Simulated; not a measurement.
# CsIn: one candidate structure, part 2 of 3

Aim: relax CsIn from this start, GeS type (Pnma, No. 62), and see where it ends.

DFT PBE, scalar-relativistic, plane waves, PAW.

## Step 3: A loose first relaxation

File input.yaml:

```yaml
crystal:
  lattice:
    - [12.627267389, 0.0, 0.0]
    - [0.0, 4.4147055527, 0.0]
    - [0.0, 0.0, 5.2008859935]
  atoms:
    - { symbol: Cs, position: [0.121, 0.25, 0.106] }
    - { symbol: Cs, position: [0.879, 0.75, 0.894] }
    - { symbol: Cs, position: [0.379, 0.75, 0.606] }
    - { symbol: Cs, position: [0.621, 0.25, 0.394] }
    - { symbol: In, position: [0.852, 0.25, 0.503] }
    - { symbol: In, position: [0.148, 0.75, 0.497] }
    - { symbol: In, position: [0.648, 0.75, 0.003] }
    - { symbol: In, position: [0.352, 0.25, 0.997] }
basis:
  ecutwfc: 420
kpoints:
  mp_grid: { grid: [2, 4, 4] }
hamiltonian:
  xc: pbe
scf:
  occupations: { method: gaussian, width: 0.1 }
  lower_state_search: "off"
output:
  forces: true
  stress: true
  eigenvalues: true
relax:
  adjacent_minimum: "off"
  f_tol: 0.04
  max_steps: 70
  cell: { stress_tol: 0.4 }
```

The run is started by

```
$ dft run input.yaml --threads 1 --pin off --max-ram 2560MiB --backend cpu --events-out ev --progress --plain --runs-dir out
```

Log:

```text
Warning: RAYON_NUM_THREADS=1 ignored (pool sized by the plan → 1); use --threads N
Engine: dft, x86_64-unknown-linux-gnu
Pseudopotentials: kind: paw
Pseudopotential: Cs, paw, valence charge 9, recommended cutoff 420 eV (normal), Cs.paw
Pseudopotential: In, paw, valence charge 13, recommended cutoff 420 eV (normal), In.paw
Functional definition: PBE
  parameter kappa = 0.804
  parameter beta = 0.06672455060314922
  exchange = pbe_x(kappa = kappa, mu = beta*pi^2/3)
  correlation = pbe_c(beta = beta)
Crystal: 8 atoms, lattice volume = 289.927 Å³
Basis set: ecut = 420 eV, 5685 PW (Γ), exchange–correlation on 180×60×72 points (8 copies of the dense FFT grid, shifted against one another)
Bands: 53, of which v1, the nominal top of the filled ones, is band 44 counted from 1 (43 counted from 0)
Symmetry: 8 space group operations
Space group: Pnma (ITA 62), of the structure as read, at distance tolerance 6.6e-5 Å
k-points: 18 of 32
Non-local potential: Cs, projectors of the file, l = 0: 3, l = 1: 2, l = 2: 2, l = 3: 2
Non-local potential: In, projectors of the file, l = 0: 2, l = 1: 2, l = 2: 2, l = 3: 2
PAW form: soft (Blöchl's): semilocal exchange-correlation on the pseudo side does not see the compensation charge
PAW one-centre angular grid: Cs, 194 points (default); XC on 64 Gauss nodes
PAW one-centre angular grid: In, 590 points (default); XC on 64 Gauss nodes
Initial density: superposition of atomic densities (neutral atoms: chi_scale 0, normalization atom), corrected by the library's trained network
Initial wavefunctions: pseudopotential atomic-orbital guess
Functional: x = pbe(κ = 0.804, μ = 0.2195149727645171), c = pbe(β = 0.06672455060314922)
SCF iter   1: F=—  HF=-45066.170233 eV  |F-HF|=—  |Δ(HF+E_count)|=         —  Δρ=2.74e-3  dr2=3.21e-2  ethr=1.77e-3  ⟨swp⟩=10.4  Hψ=4416  notcnv=0
preconditioner: auto → Kerker (q_TF=auto, 2.237 Å⁻¹)  [metal: Δε(μ)=0.024 eV  Ē_g=12.257 eV  σ=0.100 eV  W_gap=0.13  n_scr=56 (ndim 8)  ℏωp=19.5 eV  f_vac=0.000  D(μ)=6.74/eV (n_scr^D=44)]
SCF iter   2: F=—  HF=-45066.164120 eV  |F-HF|=—  |Δ(HF+E_count)|=   6.11e-3  Δρ=1.89e-3  dr2=1.63e-2  ethr=3.65e-5  ⟨swp⟩=2.1  Hψ=1637  notcnv=0
SCF iter   3: F=—  HF=-45066.163292 eV  |F-HF|=—  |Δ(HF+E_count)|=   8.28e-4  Δρ=1.08e-3  dr2=2.46e-3  ethr=1.85e-5  ⟨swp⟩=2.1  Hψ=1665  notcnv=0
SCF iter   4: F=—  HF=-45066.162533 eV  |F-HF|=—  |Δ(HF+E_count)|=   7.59e-4  Δρ=4.51e-4  dr2=5.86e-4  ethr=2.80e-6  ⟨swp⟩=2.0  Hψ=1306  notcnv=0
SCF iter   5: F=—  HF=-45066.162493 eV  |F-HF|=—  |Δ(HF+E_count)|=   3.97e-5  Δρ=1.04e-4  dr2=5.50e-5  ethr=6.66e-7  ⟨swp⟩=2.1  Hψ=1405  notcnv=0
SCF iter   6: F=—  HF=-45066.162496 eV  |F-HF|=—  |Δ(HF+E_count)|=   2.06e-6  Δρ=3.89e-5  dr2=6.33e-6  ethr=6.25e-8  ⟨swp⟩=2.2  Hψ=1713  notcnv=0
SCF iter   7: F=—  HF=-45066.162494 eV  |F-HF|=—  |Δ(HF+E_count)|=   1.11e-6  Δρ=6.48e-6  dr2=3.82e-7  ethr=7.20e-9  ⟨swp⟩=2.0  Hψ=1675  notcnv=0
SCF iter   8: F=-45066.162494 eV  HF=-45066.162494 eV  |F-HF|=1.51e-8  |Δ(HF+E_count)|=   1.63e-8  Δρ=3.48e-6  dr2=4.22e-8  ethr=1.14e-10  ⟨swp⟩=12.3  Hψ=4498  notcnv=0
SCF 1 converged in 8 iterations: F = -45066.162494 eV  dr2 = 4.22e-8
relax step   1: F+E_penalty+E_count = -45066.16249439 eV  Δ(F+E_penalty+E_count) = +0.000e0 eV  max|allowed force component| = 2.220e0 eV/Å  Δτ_max = 0.0000 Å  P = +11.166 GPa  Ω = 289.927 Å³  (8 SCF iters, dr2 threshold 1.00e-7 eV, accepted)
Crystal: 8 atoms, lattice volume = 319.493 Å³
Basis set: ecut = 420 eV, 6255 PW (Γ), exchange–correlation on 180×60×72 points (8 copies of the dense FFT grid, shifted against one another)
Initial density: handed on by an earlier stage of this run
Initial wavefunctions: those handed on with the density
iter 1 solved again at ethr=3.24e-4 eV; its pass at ethr=3.10e-3 eV (dr2=2.86e-1 eV) is discarded
SCF iter   1: F=—  HF=-45069.815177 eV  |F-HF|=—  |Δ(HF+E_count)|=         —  Δρ=5.36e-3  dr2=2.83e-1  ethr=3.24e-4  ⟨swp⟩=1.1  Hψ=5731  notcnv=0
preconditioner: auto → Kerker (q_TF=auto, 2.201 Å⁻¹)  [metal: Δε(μ)=0.063 eV  Ē_g=12.159 eV  σ=0.100 eV  W_gap=0.33  n_scr=56 (ndim 8)  ℏωp=18.6 eV  f_vac=0.000  D(μ)=8.19/eV (n_scr^D=56)]
SCF iter   2: F=—  HF=-45069.779305 eV  |F-HF|=—  |Δ(HF+E_count)|=   3.59e-2  Δρ=3.30e-3  dr2=1.45e-1  ethr=3.22e-4  ⟨swp⟩=1.0  Hψ=954  notcnv=0
SCF iter   3: F=—  HF=-45069.747447 eV  |F-HF|=—  |Δ(HF+E_count)|=   3.19e-2  Δρ=7.55e-4  dr2=6.27e-3  ethr=1.64e-4  ⟨swp⟩=2.0  Hψ=1401  notcnv=0
SCF iter   4: F=—  HF=-45069.746669 eV  |F-HF|=—  |Δ(HF+E_count)|=   7.78e-4  Δρ=3.20e-4  dr2=8.81e-4  ethr=7.12e-6  ⟨swp⟩=2.2  Hψ=1167  notcnv=0
SCF iter   5: F=—  HF=-45069.746662 eV  |F-HF|=—  |Δ(HF+E_count)|=   6.94e-6  Δρ=9.93e-5  dr2=5.83e-5  ethr=1.00e-6  ⟨swp⟩=2.7  Hψ=1854  notcnv=0
SCF iter   6: F=—  HF=-45069.746692 eV  |F-HF|=—  |Δ(HF+E_count)|=   2.94e-5  Δρ=3.23e-5  dr2=5.39e-6  ethr=6.62e-8  ⟨swp⟩=2.9  Hψ=1853  notcnv=0
SCF iter   7: F=-45069.746693 eV  HF=-45069.746693 eV  |F-HF|=4.92e-8  |Δ(HF+E_count)|=   1.27e-6  Δρ=1.21e-5  dr2=7.43e-7  ethr=9.09e-10  ⟨swp⟩=10.6  Hψ=4688  notcnv=0
SCF 2 converged in 7 iterations: F = -45069.746693 eV  dr2 = 7.43e-7
relax step   2: F+E_penalty+E_count = -45069.74669288 eV  Δ(F+E_penalty+E_count) = -3.584e0 eV  max|allowed force component| = 7.884e-1 eV/Å  Δτ_max = 0.1949 Å  P = +5.331 GPa  Ω = 319.493 Å³  energy of the carried Pulay correction = -2.859e-3 eV  (7 SCF iters, dr2 threshold 8.00e-7 eV, accepted)
Crystal: 8 atoms, lattice volume = 349.238 Å³
Basis set: ecut = 420 eV, 6857 PW (Γ), exchange–correlation on 180×60×72 points (8 copies of the dense FFT grid, shifted against one another)
iter 1 solved again at ethr=6.80e-5 eV; its pass at ethr=3.10e-3 eV (dr2=5.98e-2 eV) is discarded
SCF iter   1: F=—  HF=-45071.083507 eV  |F-HF|=—  |Δ(HF+E_count)|=         —  Δρ=3.60e-3  dr2=5.95e-2  ethr=6.80e-5  ⟨swp⟩=1.3  Hψ=5661  notcnv=0
preconditioner: auto → Kerker (q_TF=auto, 2.168 Å⁻¹)  [metal: Δε(μ)=0.068 eV  Ē_g=12.117 eV  σ=0.100 eV  W_gap=0.37  n_scr=56 (ndim 8)  ℏωp=17.8 eV  f_vac=0.000  D(μ)=7.94/eV (n_scr^D=56)]
SCF iter   2: F=—  HF=-45071.071855 eV  |F-HF|=—  |Δ(HF+E_count)|=   1.17e-2  Δρ=1.93e-3  dr2=2.07e-2  ethr=6.77e-5  ⟨swp⟩=2.0  Hψ=1671  notcnv=0
SCF iter   3: F=—  HF=-45071.067691 eV  |F-HF|=—  |Δ(HF+E_count)|=   4.16e-3  Δρ=4.58e-4  dr2=2.89e-3  ethr=2.36e-5  ⟨swp⟩=2.8  Hψ=1708  notcnv=0
SCF iter   4: F=—  HF=-45071.067394 eV  |F-HF|=—  |Δ(HF+E_count)|=   2.97e-4  Δρ=1.66e-4  dr2=3.43e-4  ethr=3.28e-6  ⟨swp⟩=2.9  Hψ=1363  notcnv=0
SCF iter   5: F=—  HF=-45071.067426 eV  |F-HF|=—  |Δ(HF+E_count)|=   3.13e-5  Δρ=5.39e-5  dr2=2.19e-5  ethr=3.90e-7  ⟨swp⟩=3.0  Hψ=1806  notcnv=0
SCF iter   6: F=—  HF=-45071.067425 eV  |F-HF|=—  |Δ(HF+E_count)|=   1.12e-6  Δρ=1.80e-5  dr2=2.54e-6  ethr=2.49e-8  ⟨swp⟩=2.7  Hψ=1798  notcnv=0
SCF iter   7: F=-45071.067424 eV  HF=-45071.067424 eV  |F-HF|=7.78e-8  |Δ(HF+E_count)|=   3.63e-7  Δρ=7.19e-6  dr2=3.46e-7  ethr=9.09e-10  ⟨swp⟩=9.6  Hψ=4480  notcnv=0
SCF 3 converged in 7 iterations: F = -45071.067424 eV  dr2 = 3.46e-7
relax step   3: F+E_penalty+E_count = -45071.06742409 eV  Δ(F+E_penalty+E_count) = -1.321e0 eV  max|allowed force component| = 2.442e-1 eV/Å  Δτ_max = 0.1164 Å  P = +2.635 GPa  Ω = 349.238 Å³  energy of the carried Pulay correction = -5.323e-3 eV  (7 SCF iters, dr2 threshold 8.00e-7 eV, accepted)
[... from here on, the SCF cycles and remarks between the steps are left out ...]
relax step   4: F+E_penalty+E_count = -45071.64545802 eV  Δ(F+E_penalty+E_count) = -5.780e-1 eV  max|allowed force component| = 3.269e-1 eV/Å  Δτ_max = 0.1199 Å  P = +1.223 GPa  Ω = 378.643 Å³  energy of the carried Pulay correction = -7.437e-3 eV  (7 SCF iters, dr2 threshold 8.00e-7 eV, accepted)
relax step   5: F+E_penalty+E_count = -45072.23068836 eV  Δ(F+E_penalty+E_count) = -5.852e-1 eV  max|allowed force component| = 5.300e-1 eV/Å  Δτ_max = 0.1891 Å  P = +0.119 GPa  Ω = 406.549 Å³  energy of the carried Pulay correction = -9.204e-3 eV  (7 SCF iters, dr2 threshold 8.00e-7 eV, accepted)
relax step   6: F+E_penalty+E_count = -45072.87158974 eV  Δ(F+E_penalty+E_count) = -6.409e-1 eV  max|allowed force component| = 6.901e-1 eV/Å  Δτ_max = 0.1944 Å  P = -0.478 GPa  Ω = 418.711 Å³  energy of the carried Pulay correction = -9.913e-3 eV  (8 SCF iters, dr2 threshold 8.00e-7 eV, accepted)
relax step   7: F+E_penalty+E_count = -45073.62708701 eV  Δ(F+E_penalty+E_count) = -7.555e-1 eV  max|allowed force component| = 8.261e-1 eV/Å  Δτ_max = 0.1939 Å  P = -0.853 GPa  Ω = 426.477 Å³  energy of the carried Pulay correction = -1.035e-2 eV  (8 SCF iters, dr2 threshold 8.00e-7 eV, accepted)
relax step   8: F+E_penalty+E_count = -45074.35618906 eV  Δ(F+E_penalty+E_count) = -7.291e-1 eV  max|allowed force component| = 5.474e-1 eV/Å  Δτ_max = 0.1944 Å  P = -1.057 GPa  Ω = 432.017 Å³  energy of the carried Pulay correction = -1.065e-2 eV  (8 SCF iters, dr2 threshold 8.00e-7 eV, accepted)
relax step   9: F+E_penalty+E_count = -45074.61157833 eV  Δ(F+E_penalty+E_count) = -2.554e-1 eV  max|allowed force component| = 3.071e-1 eV/Å  Δτ_max = 0.1949 Å  P = -0.298 GPa  Ω = 423.608 Å³  energy of the carried Pulay correction = -1.019e-2 eV  (8 SCF iters, dr2 threshold 8.00e-7 eV, accepted)
relax step  10: F+E_penalty+E_count = -45074.70128392 eV  Δ(F+E_penalty+E_count) = -8.971e-2 eV  max|allowed force component| = 1.161e-1 eV/Å  Δτ_max = 0.0726 Å  P = +0.411 GPa  Ω = 404.097 Å³  energy of the carried Pulay correction = -9.057e-3 eV  (7 SCF iters, dr2 threshold 8.00e-7 eV, accepted)
relax step  11: F+E_penalty+E_count = -45074.64304147 eV  Δ(F+E_penalty+E_count) = +5.824e-2 eV  max|allowed force component| = 1.575e-1 eV/Å  Δτ_max = 0.1957 Å  P = -0.656 GPa  Ω = 432.794 Å³  energy of the carried Pulay correction = -1.069e-2 eV  (8 SCF iters, dr2 threshold 8.00e-7 eV, rejected (line search))
relax step  12: F+E_penalty+E_count = -45074.73790805 eV  Δ(F+E_penalty+E_count) = -3.662e-2 eV  max|allowed force component| = 2.581e-2 eV/Å  Δτ_max = 0.0810 Å  P = +0.040 GPa  Ω = 408.399 Å³  energy of the carried Pulay correction = -9.314e-3 eV  (10 SCF iters, accepted)
relax step  13: F+E_penalty+E_count = -45074.82919647 eV  Δ(F+E_penalty+E_count) = -9.129e-2 eV  max|allowed force component| = 3.104e-2 eV/Å  Δτ_max = 0.0000 Å  P = +0.466 GPa  Ω = 408.399 Å³  stress off target by 7.66e-1 GPa  SCF on the basis re-selected at this cell (its energy is not comparable with the rows above)  (7 SCF iters)
relax step  14: F+E_penalty+E_count = -45074.85951097 eV  Δ(F+E_penalty+E_count) = -3.031e-2 eV  max|allowed force component| = 7.902e-3 eV/Å  Δτ_max = 0.0224 Å  P = +0.195 GPa  Ω = 421.367 Å³  energy of the carried Pulay correction = -8.087e-4 eV  (6 SCF iters, dr2 threshold 8.00e-7 eV, accepted)
relax step  15: F+E_penalty+E_count = -45074.86964852 eV  Δ(F+E_penalty+E_count) = -1.014e-2 eV  max|allowed force component| = 5.391e-3 eV/Å  Δτ_max = 0.0172 Å  P = +0.011 GPa  Ω = 430.402 Å³  energy of the carried Pulay correction = -1.347e-3 eV  (8 SCF iters, accepted)
Basis set: ecut = 420 eV, 8447 PW (Γ), exchange–correlation on 200×64×90 points (8 copies of the dense FFT grid, shifted against one another)
iter 1 solved again at ethr=5.96e-7 eV; its pass at ethr=3.10e-3 eV (dr2=5.25e-4 eV) is discarded
SCF iter   1: F=—  HF=-45074.870972 eV  |F-HF|=—  |Δ(HF+E_count)|=         —  Δρ=4.86e-5  dr2=1.97e-6  ethr=5.96e-7  ⟨swp⟩=3.5  Hψ=6898  notcnv=0
preconditioner: auto → LDOS  [metal: Δε(μ)=0.025 eV  Ē_g=12.141 eV  σ=0.100 eV  W_gap=0.14  n_scr=66 (ndim 8)  ℏωp=16.0 eV  f_vac=0.022  D(μ)=8.93/eV (n_scr^D=56)  β→1.0]
SCF iter   2: F=—  HF=-45074.870910 eV  |F-HF|=—  |Δ(HF+E_count)|=   6.27e-5  Δρ=2.15e-5  dr2=1.36e-6  ethr=2.23e-9  ⟨swp⟩=2.7  Hψ=1821  notcnv=0
SCF iter   3: F=—  HF=-45074.870909 eV  |F-HF|=—  |Δ(HF+E_count)|=   6.59e-7  Δρ=4.56e-6  dr2=6.54e-8  ethr=1.55e-9  ⟨swp⟩=2.0  Hψ=1672  notcnv=0
SCF iter   4: F=-45074.870909 eV  HF=-45074.870909 eV  |F-HF|=1.53e-10  |Δ(HF+E_count)|=   5.02e-9  Δρ=5.67e-7  dr2=8.81e-10  ethr=5.82e-12  ⟨swp⟩=8.7  Hψ=5381  notcnv=0
SCF 16 converged in 4 iterations: F = -45074.870909 eV  dr2 = 8.81e-10
relax step  16: F+E_penalty+E_count = -45074.87090907 eV  Δ(F+E_penalty+E_count) = -1.261e-3 eV  max|allowed force component| = 5.391e-3 eV/Å  Δτ_max = 0.0000 Å  P = +0.009 GPa  Ω = 430.402 Å³  stress off target by 9.32e-2 GPa  SCF on the basis re-selected at this cell (its energy is not comparable with the rows above)  (4 SCF iters)
basis re-selected at this cell: Δ(F+E_penalty+E_count) = -1.261e-3 eV, ΔP = -0.002 GPa vs the last step (what re-selecting the basis moved, of the pressure what is left beyond the Pulay correction that the steps carried, after the strain that the cell walked since its last selection, with what the two solves' SCF thresholds leave and, on support functions, any second-order correction that the steps lacked; it is no measure of the basis error at this ecutwfc). The dense FFT grid was sized anew with the basis: this SCF ran on 100×32×45 points, the steps before it on 96×32×45, so part of this shift can come from that change (see relax.cell in the input reference). This SCF's stress stands 9.32e-2 GPa from its target on what of the cell is left free (relax.cell.stress_tol is 4.00e-1 GPa) and its largest allowed force component is 5.39e-3 eV/Å (relax.f_tol is 4.00e-2 eV/Å): within both
SCF converged after 4 iterations
Free energy (F): -45074.870909 eV
Harris-Foulkes:  -45074.870909 eV  (|F-HF|=1.53e-10)
Internal energy: -45074.826238 eV  (E = F + TS)
E sigma→0 (E₀):  -45074.848573 eV
Entropy (-TS):   -0.044671 eV (-5.584 meV/atom)
Fermi energy:    5.138437 eV
--- Per-component energies (eV) ---
  E_band       = -605.437079
  E_kinetic    = 1531.058441
  E_local      = -8010.733796  (includes V_loc(G=0)·N_el)
  E_nonlocal   = 1583.052306
  E_hartree    = 3234.914048
  E_xc         = -1557.044575
  E_vxc        = -900.092978  (∫ρ·V_xc dr)
  E_paw        = -36874.932119  (= ΣΔE_a)
  E_vpaw       = -1278.551966  (= ΣTr[D̂ρ^β])
  E_aug_tail   = 0.000098  (compensation charges beyond the density's cutoff)
  E_ewald      = -4981.140641
  E_smearing   = -0.044671  (= −TS)
  E_closure    = 0.000000  (closes the sum)
  Σ components = -45074.870909   (vs F -45074.870909, Δ=0.00e0)
--- Forces (eV/Å), atoms counted from 1 ---
  atom   1  Cs     0.00539109    -0.00000000    -0.00443713
  atom   2  Cs    -0.00539109     0.00000000     0.00443713
  atom   3  Cs    -0.00539109     0.00000000    -0.00443713
  atom   4  Cs     0.00539109    -0.00000000     0.00443713
  atom   5  In     0.00004280     0.00000000    -0.00425683
  atom   6  In    -0.00004280     0.00000000     0.00425683
  atom   7  In    -0.00004280     0.00000000    -0.00425683
  atom   8  In     0.00004280     0.00000000     0.00425683
  max |Σ_I F_I| component: 1.73e-18 eV/Å
--- Stress (GPa, compression-positive) ---
       -0.059300       0.000000       0.000000
        0.000000      -0.006631       0.000000
        0.000000       0.000000       0.093196
  P = ⅓ Tr σ = 0.0091 GPa (0.091 kbar)
--- Band table (eV; the first three rows and the last of 18) ---
  k-point 0: bands = ["-18.1283", "-18.1181", "-18.1119", "-18.1016", "-9.7414", "-9.7413", "-9.5927", "-9.5923", "-9.5732", "-9.5723", "-9.5313", "-9.5313", "-9.4850", "-9.4848", "-9.3846", "-9.3840", "-9.3295", "-9.3294", "-9.3269", "-9.3269", "-9.2753", "-9.2746", "-9.1636", "-9.1634", "-5.1135", "-5.0398", "-5.0044", "-4.9649", "-4.9452", "-4.8965", "-4.8649", "-4.8641", "-4.8450", "-4.8423", "-4.8254", "-4.8124", "-1.6426", "-1.5246", "1.6546", "1.8782", "4.3483", "4.4482", "4.5409", "5.3060", "5.7161", "5.7857", "6.0068", "6.2652", "6.4771", "6.7303", "6.9390", "6.9657", "7.3468"]
  k-point 1: bands = ["-18.1257", "-18.1156", "-18.1141", "-18.1039", "-9.7413", "-9.7413", "-9.5924", "-9.5922", "-9.5732", "-9.5726", "-9.5316", "-9.5316", "-9.4851", "-9.4849", "-9.3839", "-9.3835", "-9.3294", "-9.3293", "-9.3271", "-9.3271", "-9.2752", "-9.2747", "-9.1635", "-9.1634", "-5.1117", "-5.1062", "-4.9915", "-4.9690", "-4.9488", "-4.9023", "-4.8871", "-4.8556", "-4.8506", "-4.8230", "-4.8207", "-4.8190", "-1.5410", "-1.4730", "1.8358", "1.9968", "3.6389", "3.9806", "5.2636", "5.3518", "5.6504", "5.7101", "5.7175", "5.7265", "6.4399", "6.9493", "7.0758", "7.1224", "7.5593"]
  k-point 2: bands = ["-18.1198", "-18.1198", "-18.1096", "-18.1096", "-9.7413", "-9.7413", "-9.5922", "-9.5922", "-9.5730", "-9.5730", "-9.5319", "-9.5319", "-9.4851", "-9.4851", "-9.3831", "-9.3831", "-9.3293", "-9.3293", "-9.3272", "-9.3272", "-9.2749", "-9.2749", "-9.1634", "-9.1634", "-5.1273", "-5.1273", "-5.0025", "-5.0025", "-4.9296", "-4.9296", "-4.8670", "-4.8670", "-4.8363", "-4.8363", "-4.8127", "-4.8127", "-1.4290", "-1.4290", "2.0886", "2.0886", "3.4786", "3.4786", "5.2214", "5.2214", "5.4535", "5.4535", "5.6132", "5.6132", "7.1353", "7.1353", "7.4720", "7.4720", "7.8416"]
  k-point 17: bands = ["-18.0955", "-18.0955", "-18.0955", "-18.0955", "-9.6597", "-9.6597", "-9.6597", "-9.6597", "-9.5307", "-9.5307", "-9.5307", "-9.5307", "-9.4255", "-9.4255", "-9.4255", "-9.4255", "-9.3377", "-9.3377", "-9.3377", "-9.3377", "-9.2436", "-9.2436", "-9.2436", "-9.2436", "-5.2189", "-5.2189", "-5.2189", "-5.2189", "-4.9253", "-4.9253", "-4.9253", "-4.9253", "-4.8737", "-4.8737", "-4.8737", "-4.8737", "0.1395", "0.1395", "0.1395", "0.1395", "4.3898", "4.3898", "4.3898", "4.3898", "5.2323", "5.2323", "5.2323", "5.2323", "6.7383", "6.7383", "6.7383", "6.7383", "8.0960"]
--- Relaxed structure (14 steps of the walk, 13 accepted, 2 SCFs on fresh bases) ---
  F+E_penalty+E_count = -45074.87090907 eV   max|allowed force component| = 5.391e-3 eV/Å   (the final SCF, on the basis selected at the relaxed cell)
  cell:  # Å, volume = 430.4020 Å³
    - [14.446102365393283, -3.673173326681061e-34, 4.0418456987030186e-33]
    - [-1.3148856726261435e-33, 4.62042361939801, 2.569267990312471e-34]
    - [1.6647448758854148e-33, 3.026808865246209e-34, 6.448248502038813]
  atoms:
    - { symbol: Cs, position: [0.14780531193730767, 0.25, 0.0001895994861589312] }
    - { symbol: Cs, position: [0.8521946880626923, 0.7500000000000001, 0.9998104005138413] }
    - { symbol: Cs, position: [0.35219468806269244, 0.7500000000000001, 0.5001895994861588] }
    - { symbol: Cs, position: [0.6478053119373075, 0.25, 0.49981040051384124] }
    - { symbol: In, position: [0.9385654798399122, 0.25, 0.501378235196268] }
    - { symbol: In, position: [0.061434520160087915, 0.7500000000000001, 0.498621764803732] }
    - { symbol: In, position: [0.5614345201600878, 0.7500000000000001, 0.0013782351962678989] }
    - { symbol: In, position: [0.4385654798399121, 0.25, 0.9986217648037323] }
```

It took 4.2 min on 1 thread of Intel Xeon 6975P-C (Granite Rapids), shared host; peak memory 0.8 GiB.

Step by step:

```
step  E - E(step 1) (eV/cell)  largest force component (eV/Å)  pressure (GPa)  volume (Å³)
   1                   0.0000                          2.2197           11.17       289.93
   2                  -3.5842                          0.7884            5.33       319.49
   3                  -4.9049                          0.2442            2.63       349.24
   4                  -5.4830                          0.3270            1.22       378.64
   5                  -6.0682                          0.5300            0.12       406.55
   6                  -6.7091                          0.6901           -0.48       418.71
   7                  -7.4646                          0.8261           -0.85       426.48
   8                  -8.1937                          0.5474           -1.06       432.02
   9                  -8.4491                          0.3071           -0.30       423.61
  10                  -8.5388                          0.1161            0.41       404.10
  11                  -8.4805                          0.1575           -0.66       432.79
  12                  -8.5754                          0.0258            0.04       408.40
  13                  -8.6667                          0.0310            0.47       408.40
  14                  -8.6970                          0.0079            0.20       421.37
  15                  -8.7072                          0.0054            0.01       430.40
  16                  -8.7084                          0.0054            0.01       430.40
```

Step 1 is the start. Steps 13, 16 each repeat the geometry before them on a plane-wave basis chosen anew, so the energy can jump there without any move. Step 11 was tried and not accepted.

|  | before | after | change |
| --- | --- | --- | --- |
| a (Å) | 12.627 | 14.446 | +14.4 % |
| b (Å) | 4.415 | 4.620 | +4.7 % |
| c (Å) | 5.201 | 6.448 | +24.0 % |
| volume (Å³/atom) | 36.24 | 53.80 | +48.5 % |
| shortest distance (Å) | 2.971 | 2.913 | -2.0 % |
| space group (0.01 Å) | Pnma | Pnma | same |

The run keeps the 8 symmetry operations of the start, so it could not have lowered the symmetry.

[end of part 2 of 3]
